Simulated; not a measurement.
# SrCa2: candidate structures, part 3 of 3

Which of 2 starting structures gives the lowest energy for SrCa2? Each is relaxed alike.

DFT PBE, scalar-relativistic, plane waves, PAW. The steps go on from the part before.

## 8. Full relaxation (candidate B)

Contents of input.yaml:

```yaml
crystal:
  lattice:
    - [5.5048162115, 0.0, 0.0]
    - [0.0, 5.5048162115, 0.0]
    - [0.0, 0.0, 9.7513287149]
  atoms:
    - { symbol: Sr, position: [0.0, 0.5, 0.6747826118] }
    - { symbol: Sr, position: [0.5, 0.0, 0.3252173882] }
    - { symbol: Ca, position: [0.0, 0.0, 0.0] }
    - { symbol: Ca, position: [0.5, 0.5, 0.0] }
    - { symbol: Ca, position: [0.0, 0.5, 0.273976413] }
    - { symbol: Ca, position: [0.5, 0.0, 0.726023587] }
basis:
  ecutwfc: 420
kpoints:
  mp_grid: { grid: [8, 8, 4] }
hamiltonian:
  xc: pbe
scf:
  occupations: { method: gaussian, width: 0.1 }
output:
  forces: true
  stress: true
  eigenvalues: true
relax:
  adjacent_minimum: "off"
  f_tol: 0.01
  max_steps: 80
  cell: { stress_tol: 0.05 }
```

On the command line:

```console
dft run input.yaml --threads 1 --pin off --max-ram 2560MiB --backend cpu --events-out ev --progress --plain --runs-dir out
```

Standard output:

```text
Warning: RAYON_NUM_THREADS=1 ignored (pool sized by the plan → 1); use --threads N
Engine: dft, aarch64-unknown-linux-gnu
Pseudopotentials: kind: paw
Pseudopotential: Sr, paw, valence charge 10, recommended cutoff 420 eV (normal), Sr.paw
Pseudopotential: Ca, paw, valence charge 10, recommended cutoff 420 eV (normal), Ca.paw
Functional definition: PBE
  parameter kappa = 0.804
  parameter beta = 0.06672455060314922
  exchange = pbe_x(kappa = kappa, mu = beta*pi^2/3)
  correlation = pbe_c(beta = beta)
Crystal: 6 atoms, lattice volume = 295.495 Å³
Basis set: ecut = 420 eV, 5741 PW (Γ), exchange–correlation on 80×80×144 points (8 copies of the dense FFT grid, shifted against one another)
Bands: 36, of which v1, the nominal top of the filled ones, is band 30 counted from 1 (29 counted from 0)
Symmetry: 16 space group operations
Space group: P4/nmm (ITA 129), of the structure as read, at distance tolerance 6.7e-5 Å
k-points: 45 of 256
Non-local potential: Sr, projectors of the file, l = 0: 3, l = 1: 2, l = 2: 2
Non-local potential: Ca, projectors of the file, l = 0: 3, l = 1: 2, l = 2: 2
PAW form: soft (Blöchl's): semilocal exchange-correlation on the pseudo side does not see the compensation charge
PAW one-centre angular grid: Sr, 110 points (default); XC on 64 Gauss nodes
PAW one-centre angular grid: Ca, 110 points (default); XC on 64 Gauss nodes
Initial density: superposition of atomic densities (neutral atoms: chi_scale 0, normalization atom), corrected by the library's trained network
Initial wavefunctions: pseudopotential atomic-orbital guess
Functional: x = pbe(κ = 0.804, μ = 0.2195149727645171), c = pbe(β = 0.06672455060314922)
SCF iter   1: F=—  HF=-14355.106252 eV  |F-HF|=—  |Δ(HF+E_count)|=         —  Δρ=1.49e-3  dr2=1.88e-2  ethr=1.77e-3  ⟨swp⟩=11.6  Hψ=8566  notcnv=0
preconditioner: auto → Kerker (q_TF=auto, 2.092 Å⁻¹)  [metal: Δε(μ)=0.004 eV  Ē_g=1.833 eV  σ=0.100 eV  W_gap=0.02  n_scr=46 (ndim 8)  ℏωp=7.5 eV  f_vac=0.000  D(μ)=7.88/eV (n_scr^D=46)]
SCF iter   2: F=—  HF=-14355.111676 eV  |F-HF|=—  |Δ(HF+E_count)|=   5.42e-3  Δρ=9.93e-4  dr2=1.02e-2  ethr=3.14e-5  ⟨swp⟩=2.7  Hψ=2404  notcnv=0  defer=2
SCF iter   3: F=—  HF=-14355.111014 eV  |F-HF|=—  |Δ(HF+E_count)|=   6.62e-4  Δρ=2.73e-4  dr2=6.72e-4  ethr=1.70e-5  ⟨swp⟩=2.0  Hψ=1789  notcnv=0  defer=2
SCF iter   4: F=—  HF=-14355.110976 eV  |F-HF|=—  |Δ(HF+E_count)|=   3.79e-5  Δρ=1.51e-4  dr2=2.23e-4  ethr=1.12e-6  ⟨swp⟩=2.1  Hψ=1938  notcnv=0  defer=2
SCF iter   5: F=—  HF=-14355.110964 eV  |F-HF|=—  |Δ(HF+E_count)|=   1.18e-5  Δρ=3.44e-5  dr2=8.65e-6  ethr=3.71e-7  ⟨swp⟩=2.0  Hψ=1845  notcnv=0  defer=2
SCF iter   6: F=—  HF=-14355.110933 eV  |F-HF|=—  |Δ(HF+E_count)|=   3.15e-5  Δρ=1.19e-5  dr2=1.24e-6  ethr=1.44e-8  ⟨swp⟩=2.6  Hψ=2852  notcnv=0  defer=2
SCF iter   7: F=—  HF=-14355.110933 eV  |F-HF|=—  |Δ(HF+E_count)|=   3.95e-8  Δρ=4.02e-6  dr2=1.53e-7  ethr=2.06e-9  ⟨swp⟩=2.2  Hψ=2040  notcnv=0  defer=2
SCF iter   8: F=-14355.110933 eV  HF=-14355.110933 eV  |F-HF|=1.23e-8  |Δ(HF+E_count)|=   2.38e-8  Δρ=1.46e-6  dr2=1.79e-8  ethr=1.67e-10  ⟨swp⟩=9.3  Hψ=7396  notcnv=0
SCF 1 converged in 8 iterations: F = -14355.110933 eV  dr2 = 1.79e-8
relax step   1: F+E_penalty+E_count = -14355.11093267 eV  Δ(F+E_penalty+E_count) = +0.000e0 eV  max|allowed force component| = 2.748e-3 eV/Å  Δτ_max = 0.0000 Å  P = -0.099 GPa  Ω = 295.495 Å³  (8 SCF iters, dr2 threshold 1.00e-7 eV, accepted)
Crystal: 6 atoms, lattice volume = 294.431 Å³
Basis set: ecut = 420 eV, 5717 PW (Γ), exchange–correlation on 80×80×144 points (8 copies of the dense FFT grid, shifted against one another)
Initial density: handed on by an earlier stage of this run
Initial wavefunctions: those handed on with the density
iter 1 solved again at ethr=1.35e-7 eV; its pass at ethr=3.10e-3 eV (dr2=8.09e-5 eV) is discarded
SCF iter   1: F=—  HF=-14355.111715 eV  |F-HF|=—  |Δ(HF+E_count)|=         —  Δρ=6.54e-5  dr2=5.60e-5  ethr=1.35e-7  ⟨swp⟩=4.7  Hψ=10607  notcnv=0
preconditioner: auto → Kerker (q_TF=auto, 2.093 Å⁻¹)  [metal: Δε(μ)=0.009 eV  Ē_g=1.830 eV  σ=0.100 eV  W_gap=0.05  n_scr=46 (ndim 8)  ℏωp=7.5 eV  f_vac=0.000  D(μ)=8.09/eV (n_scr^D=46)]
SCF iter   2: F=—  HF=-14355.111723 eV  |F-HF|=—  |Δ(HF+E_count)|=   7.67e-6  Δρ=4.08e-5  dr2=1.80e-5  ethr=9.33e-8  ⟨swp⟩=1.1  Hψ=1625  notcnv=0
SCF iter   3: F=—  HF=-14355.111686 eV  |F-HF|=—  |Δ(HF+E_count)|=   3.67e-5  Δρ=8.80e-6  dr2=4.13e-7  ethr=3.01e-8  ⟨swp⟩=2.0  Hψ=1788  notcnv=0
SCF iter   4: F=—  HF=-14355.111686 eV  |F-HF|=—  |Δ(HF+E_count)|=   1.13e-7  Δρ=2.92e-6  dr2=8.09e-8  ethr=7.02e-11  ⟨swp⟩=7.6  Hψ=7158  notcnv=0
SCF iter   5: F=-14355.111686 eV  HF=-14355.111686 eV  |F-HF|=9.80e-10  |Δ(HF+E_count)|=   3.70e-9  Δρ=6.98e-7  dr2=3.00e-9  ethr=7.02e-11  ⟨swp⟩=5.0  Hψ=5302  notcnv=0
SCF 2 converged in 5 iterations: F = -14355.111686 eV  dr2 = 3.00e-9
relax step   2: F+E_penalty+E_count = -14355.11168645 eV  Δ(F+E_penalty+E_count) = -7.538e-4 eV  max|allowed force component| = 3.643e-3 eV/Å  Δτ_max = 0.0036 Å  P = -0.057 GPa  Ω = 294.431 Å³  energy of the carried Pulay correction = +2.935e-5 eV  (5 SCF iters, dr2 threshold 4.21e-8 eV, accepted)
Crystal: 6 atoms, lattice volume = 292.550 Å³
Basis set: ecut = 420 eV, 5709 PW (Γ), exchange–correlation on 80×80×144 points (8 copies of the dense FFT grid, shifted against one another)
iter 1 solved again at ethr=3.28e-6 eV; its pass at ethr=3.10e-3 eV (dr2=1.97e-3 eV) is discarded
SCF iter   1: F=—  HF=-14355.112536 eV  |F-HF|=—  |Δ(HF+E_count)|=         —  Δρ=2.50e-4  dr2=2.29e-3  ethr=3.28e-6  ⟨swp⟩=3.0  Hψ=9723  notcnv=0
preconditioner: auto → Kerker (q_TF=auto, 2.095 Å⁻¹)  [metal: Δε(μ)=0.009 eV  Ē_g=1.835 eV  σ=0.100 eV  W_gap=0.05  n_scr=46 (ndim 8)  ℏωp=7.5 eV  f_vac=0.000  D(μ)=8.33/eV (n_scr^D=54)]
SCF iter   2: F=—  HF=-14355.112401 eV  |F-HF|=—  |Δ(HF+E_count)|=   1.35e-4  Δρ=1.41e-4  dr2=7.00e-4  ethr=3.28e-6  ⟨swp⟩=1.1  Hψ=1623  notcnv=0
SCF iter   3: F=—  HF=-14355.112355 eV  |F-HF|=—  |Δ(HF+E_count)|=   4.59e-5  Δρ=2.45e-5  dr2=4.12e-6  ethr=1.17e-6  ⟨swp⟩=2.0  Hψ=1768  notcnv=0
SCF iter   4: F=—  HF=-14355.112320 eV  |F-HF|=—  |Δ(HF+E_count)|=   3.51e-5  Δρ=1.09e-5  dr2=8.02e-7  ethr=6.87e-9  ⟨swp⟩=2.5  Hψ=2150  notcnv=0
SCF iter   5: F=—  HF=-14355.112320 eV  |F-HF|=—  |Δ(HF+E_count)|=   1.02e-7  Δρ=3.12e-6  dr2=5.13e-8  ethr=1.34e-9  ⟨swp⟩=2.5  Hψ=2535  notcnv=0
SCF iter   6: F=-14355.112320 eV  HF=-14355.112320 eV  |F-HF|=1.47e-9  |Δ(HF+E_count)|=   5.33e-9  Δρ=9.56e-7  dr2=5.09e-9  ethr=2.78e-11  ⟨swp⟩=7.4  Hψ=7031  notcnv=0
SCF 3 converged in 6 iterations: F = -14355.112320 eV  dr2 = 5.09e-9
relax step   3: F+E_penalty+E_count = -14355.11232039 eV  Δ(F+E_penalty+E_count) = -6.339e-4 eV  max|allowed force component| = 4.994e-3 eV/Å  Δτ_max = 0.0142 Å  P = +0.005 GPa  Ω = 292.550 Å³  energy of the carried Pulay correction = +8.155e-5 eV  (6 SCF iters, dr2 threshold 1.67e-8 eV, accepted)
Initial wavefunctions: pseudopotential atomic-orbital guess (no wavefunctions were taken with the density)
iter 1 solved again at ethr=6.18e-7 eV; its pass at ethr=3.10e-3 eV (dr2=3.71e-4 eV) is discarded
SCF iter   1: F=—  HF=-14355.112269 eV  |F-HF|=—  |Δ(HF+E_count)|=         —  Δρ=8.54e-6  dr2=3.59e-8  ethr=6.18e-7  ⟨swp⟩=5.3  Hψ=13821  notcnv=0
eigensolver tolerance schedule: the retry pair's looser diagonalisation over-reported the residual by 10316.38 of it (diagonalisation noise at an unbounded share of the residual, at the tolerance the schedule requests for it); recorded, not acted on — ethr = c·dr2/N_el stays at c = 1.0e-1
preconditioner: auto → Kerker (q_TF=auto, 2.095 Å⁻¹)  [metal: Δε(μ)=0.007 eV  Ē_g=1.834 eV  σ=0.100 eV  W_gap=0.04  n_scr=46 (ndim 8)  ℏωp=7.5 eV  f_vac=0.000  D(μ)=8.32/eV (n_scr^D=54)]
SCF iter   2: F=—  HF=-14355.112240 eV  |F-HF|=—  |Δ(HF+E_count)|=   2.99e-5  Δρ=4.18e-6  dr2=9.65e-9  ethr=5.99e-11  ⟨swp⟩=3.9  Hψ=4586  notcnv=0
SCF iter   3: F=—  HF=-14355.112240 eV  |F-HF|=—  |Δ(HF+E_count)|=   5.33e-9  Δρ=1.04e-6  dr2=1.10e-9  ethr=1.61e-11  ⟨swp⟩=2.7  Hψ=3065  notcnv=0
SCF iter   4: F=—  HF=-14355.112240 eV  |F-HF|=—  |Δ(HF+E_count)|=  3.91e-10  Δρ=1.61e-7  dr2=1.94e-10  ethr=1.83e-12  ⟨swp⟩=2.7  Hψ=2980  notcnv=0
SCF iter   5: F=-14355.112240 eV  HF=-14355.112240 eV  |F-HF|=3.64e-12  |Δ(HF+E_count)|=  1.09e-11  Δρ=5.71e-8  dr2=1.99e-11  ethr=1.00e-12  ⟨swp⟩=5.3  Hψ=5503  notcnv=0
SCF 4 converged in 5 iterations: F = -14355.112240 eV  dr2 = 1.99e-11
relax step   4: F+E_penalty+E_count = -14355.11223952 eV  Δ(F+E_penalty+E_count) = +8.087e-5 eV  max|allowed force component| = 5.002e-3 eV/Å  Δτ_max = 0.0000 Å  P = +0.005 GPa  Ω = 292.550 Å³  stress off target by 2.76e-2 GPa  SCF on the basis re-selected at this cell (its energy is not comparable with the rows above)  (5 SCF iters)
basis re-selected at this cell: Δ(F+E_penalty+E_count) = +8.087e-5 eV, ΔP = -0.000 GPa vs the last step (what re-selecting the basis moved, of the pressure what is left beyond the Pulay correction that the steps carried, after the strain that the cell walked since its last selection, with what the two solves' SCF thresholds leave and, on support functions, any second-order correction that the steps lacked; it is no measure of the basis error at this ecutwfc). This SCF's stress stands 2.76e-2 GPa from its target on what of the cell is left free (relax.cell.stress_tol is 5.00e-2 GPa) and its largest allowed force component is 5.00e-3 eV/Å (relax.f_tol is 1.00e-2 eV/Å): within both
SCF converged after 5 iterations
Free energy (F): -14355.112240 eV
Harris-Foulkes:  -14355.112240 eV  (|F-HF|=3.64e-12)
Internal energy: -14355.070636 eV  (E = F + TS)
E sigma→0 (E₀):  -14355.091438 eV
Entropy (-TS):   -0.041604 eV (-6.934 meV/atom)
Fermi energy:    4.604980 eV
--- Per-component energies (eV) ---
  E_band       = -999.600334
  E_kinetic    = 1584.457543
  E_local      = -5211.932177  (includes V_loc(G=0)·N_el)
  E_nonlocal   = 660.356097
  E_hartree    = 1651.044213
  E_xc         = -885.426617
  E_vxc        = -995.218737  (∫ρ·V_xc dr)
  E_paw        = -8822.386812  (= ΣΔE_a)
  E_vpaw       = -339.351537  (= ΣTr[D̂ρ^β])
  E_aug_tail   = -0.000027  (compensation charges beyond the density's cutoff)
  E_ewald      = -3331.182856
  E_smearing   = -0.041604  (= −TS)
  E_closure    = 0.000000  (closes the sum)
  Σ components = -14355.112240   (vs F -14355.112240, Δ=0.00e0)
--- Forces (eV/Å), atoms counted from 1 ---
  atom   1  Sr     0.00000000     0.00000000     0.00413519
  atom   2  Sr     0.00000000     0.00000000    -0.00413519
  atom   3  Ca     0.00000000     0.00000000    -0.00000000
  atom   4  Ca     0.00000000     0.00000000     0.00000000
  atom   5  Ca     0.00000000     0.00000000    -0.00500240
  atom   6  Ca     0.00000000     0.00000000     0.00500240
  max |Σ_I F_I| component: 5.20e-18 eV/Å
--- Stress (GPa, compression-positive) ---
       -0.005709       0.000000       0.000000
        0.000000      -0.005709       0.000000
        0.000000       0.000000       0.027630
  P = ⅓ Tr σ = 0.0054 GPa (0.054 kbar)
--- Band table (eV; the first three rows and the last of 45) ---
  k-point 0: bands = ["-37.7241", "-37.7240", "-37.3880", "-37.3779", "-31.9227", "-31.9222", "-18.7270", "-18.7236", "-18.7082", "-18.7082", "-18.7066", "-18.7066", "-18.4038", "-18.4038", "-18.3797", "-18.3675", "-18.3339", "-18.3339", "-13.9150", "-13.9044", "-13.9007", "-13.9007", "-13.8948", "-13.8948", "0.8288", "2.4160", "2.7841", "4.2395", "4.3915", "4.9612", "5.0940", "5.2507", "5.2507", "5.3150", "5.3150", "5.3227"]
  k-point 1: bands = ["-37.7241", "-37.7240", "-37.3880", "-37.3779", "-31.9227", "-31.9222", "-18.7274", "-18.7232", "-18.7081", "-18.7081", "-18.7067", "-18.7067", "-18.4038", "-18.4038", "-18.3796", "-18.3675", "-18.3339", "-18.3339", "-13.9148", "-13.9047", "-13.9007", "-13.9007", "-13.8948", "-13.8948", "0.9336", "1.9021", "3.3621", "4.3194", "4.4609", "4.8167", "4.9210", "5.1819", "5.1819", "5.3634", "5.4164", "5.4164"]
  k-point 2: bands = ["-37.7241", "-37.7240", "-37.3880", "-37.3779", "-31.9227", "-31.9222", "-18.7277", "-18.7229", "-18.7079", "-18.7079", "-18.7068", "-18.7068", "-18.4038", "-18.4038", "-18.3796", "-18.3675", "-18.3339", "-18.3339", "-13.9145", "-13.9050", "-13.9007", "-13.9007", "-13.8948", "-13.8948", "1.1241", "1.5213", "3.8236", "4.5274", "4.5378", "4.5399", "4.6507", "5.1490", "5.1490", "5.4229", "5.4877", "5.4877"]
  k-point 44: bands = ["-37.7239", "-37.7239", "-37.3830", "-37.3830", "-31.9223", "-31.9223", "-18.7266", "-18.7266", "-18.7111", "-18.7111", "-18.7073", "-18.7073", "-18.4113", "-18.4113", "-18.3720", "-18.3720", "-18.3279", "-18.3279", "-13.9087", "-13.9087", "-13.9072", "-13.9072", "-13.8993", "-13.8993", "3.3682", "3.3682", "3.4273", "3.4273", "3.7709", "3.7709", "4.3515", "4.3515", "4.9711", "4.9711", "5.6239", "5.6239"]
--- Relaxed structure (3 steps of the walk, 3 accepted, 1 SCFs on fresh bases) ---
  F+E_penalty+E_count = -14355.11223952 eV   max|allowed force component| = 5.002e-3 eV/Å   (the final SCF, on the basis selected at the relaxed cell)
  cell:  # Å, volume = 292.5503 Å³
    - [5.474797483059809, 0.0, 0.0]
    - [0.0, 5.474797483059809, 0.0]
    - [0.0, 0.0, 9.760327549211135]
  atoms:
    - { symbol: Sr, position: [-2.471360973886096e-36, 0.5, 0.672952004675462] }
    - { symbol: Sr, position: [0.5, -1.09332098383901e-36, 0.327047995324538] }
    - { symbol: Ca, position: [6.275206896825986e-36, 1.9133117217182674e-36, -5.184489469923831e-35] }
    - { symbol: Ca, position: [0.5, 0.5, 5.184489469923831e-35] }
    - { symbol: Ca, position: [-5.751323925403126e-36, 0.5, 0.27443431733612755] }
    - { symbol: Ca, position: [0.5, 2.733302459597525e-37, 0.7255656826638724] }
```

Wall time 3.2 min (1 thread of Arm Neoverse N1, shared host); peak memory 0.66 GiB.

The steps of the relaxation:

```csv
step,E - E(step 1) (eV/cell),largest force component (eV/Å),pressure (GPa),volume (Å³)
1,0.0000,0.0027,-0.10,295.49
2,-0.0008,0.0036,-0.06,294.43
3,-0.0014,0.0050,0.01,292.55
4,-0.0013,0.0050,0.01,292.55
```

Step 1 is the start. Step 4 repeats the geometry before it on a plane-wave basis chosen anew for that cell, so its energy need not be comparable with the rows above.

|  | before | after | change |
| --- | --- | --- | --- |
| a (Å) | 5.505 | 5.475 | -0.5 % |
| b (Å) | 5.505 | 5.475 | -0.5 % |
| c (Å) | 9.751 | 9.760 | +0.1 % |
| volume (Å³/atom) | 49.25 | 48.76 | -1.0 % |
| shortest distance (Å) | 3.836 | 3.830 | -0.2 % |
| space group (0.01 Å) | P4/nmm | P4/nmm | same |

Forces and stress were held to the start's 16 operations: a distortion of lower symmetry was not tested.

## 9. A run with other settings

Contents of input.yaml:

```yaml
crystal:
  lattice:
    - [5.4747974831, 0.0, 0.0]
    - [0.0, 5.4747974831, 0.0]
    - [0.0, 0.0, 9.7603275492]
  atoms:
    - { symbol: Sr, position: [0.0, 0.5, 0.6729520047] }
    - { symbol: Sr, position: [0.5, 0.0, 0.3270479953] }
    - { symbol: Ca, position: [0.0, 0.0, 0.0] }
    - { symbol: Ca, position: [0.5, 0.5, 0.0] }
    - { symbol: Ca, position: [0.0, 0.5, 0.2744343173] }
    - { symbol: Ca, position: [0.5, 0.0, 0.7255656827] }
basis:
  ecutwfc: 420
kpoints:
  mp_grid: { grid: [1, 1, 1] }
hamiltonian:
  xc: pbe
scf:
  occupations: { method: gaussian, width: 0.1 }
  max_iter: 75
output:
  forces: true
  eigenvalues: true
  stress: true
```

On the command line:

```console
dft run input.yaml --threads 1 --pin off --max-ram 2560MiB --backend cpu --events-out ev --progress --plain --runs-dir out
```

Standard output, shortened:

```text
Warning: RAYON_NUM_THREADS=1 ignored (pool sized by the plan → 1); use --threads N
[...]
[... 4 set-up lines as earlier in the session ...]
[...]
Crystal: 6 atoms, lattice volume = 292.550 Å³
[...]
  atom   2  Sr     0.00000000    -0.00000000    -0.66990687
  atom   3  Ca    -0.00000000     0.00000000     0.00000000
  atom   4  Ca    -0.00000000     0.00000000    -0.00000000
  atom   5  Ca     0.00000000    -0.00000000    -0.17423918
  atom   6  Ca     0.00000000     0.00000000     0.17423918
[...]
--- Stress (GPa, compression-positive) ---
       -6.273086       0.000000       0.000000
        0.000000      -6.273086       0.000000
        0.000000       0.000000       1.419247
  P = ⅓ Tr σ = -3.7090 GPa (-37.090 kbar)
--- Band table (eV) ---
[...]
```

Run time: 2.5 s. Hardware: 1 thread of Arm Neoverse N1, shared host; peak memory 0.34 GiB.

## 10. Can this result be trusted?

The run converged and reported no error. Convergence says nothing about whether the input makes sense.

Look at the input: kpoints.mp_grid.grid is [1, 1, 1]. The zone is sampled at a single point, which suits only large cells or molecules.

To undo it: set kpoints.mp_grid.grid to [8, 8, 4].

| run | ending | energy change | pressure (GPa) | gap (eV) | force (eV/Å) | cycles | time |
| --- | --- | --- | --- | --- | --- | --- | --- |
| step 8 | converged | 0 | 0.0 | 0.00 | 0.01 | - | 3.2 min |
| altered | converged | -181.9 meV/atom | -3.7 | 0.04 | 0.67 | 9 | 2.5 s |

Changing the k-point mesh moves the energy by -181.9 meV/atom, and the pressure goes from 0.0 to -3.7 GPa, the mesh shows a spacing of 0.04 eV at the Fermi level, which on a coarse mesh need not be a gap and the largest force goes from 0.01 to 0.67 eV/Å. The energy is not variational in the mesh, so the sign tells nothing. A gap read on a mesh depends on which points the mesh holds, and a coarse mesh shifts the density too.

## 11. What came out

This closing draws on all 3 parts. Changes of volume or cell count from the first structure of part 1.

Formation energies count from the elements, computed with the same settings in runs not shown here.

```
candidate                           start  space group at the end  atoms  volume (Å³/atom)  energy above the lowest (meV/atom)  gap on the mesh (eV)  formation energy (eV/atom)
        A  MgGa2 type (P6_3/mmc, No. 194)                  P6/mmm      3             47.01                                 0.0                  0.00                      +0.058
        B    Cu2Sb type (P4/nmm, No. 129)                  P4/nmm      6             48.76                                74.9                  0.00                      +0.133
```

A (P6/mmm) is lowest, 75 meV/atom under B. The ranking holds among these candidates alone. Candidate A ended in another space group than at the start: P6_3/mmc to P6/mmm. The lowest formation energy here, +0.06 eV/atom, is positive, so the elements lie lower than the structures tried; another structure of the compound can lie lower.
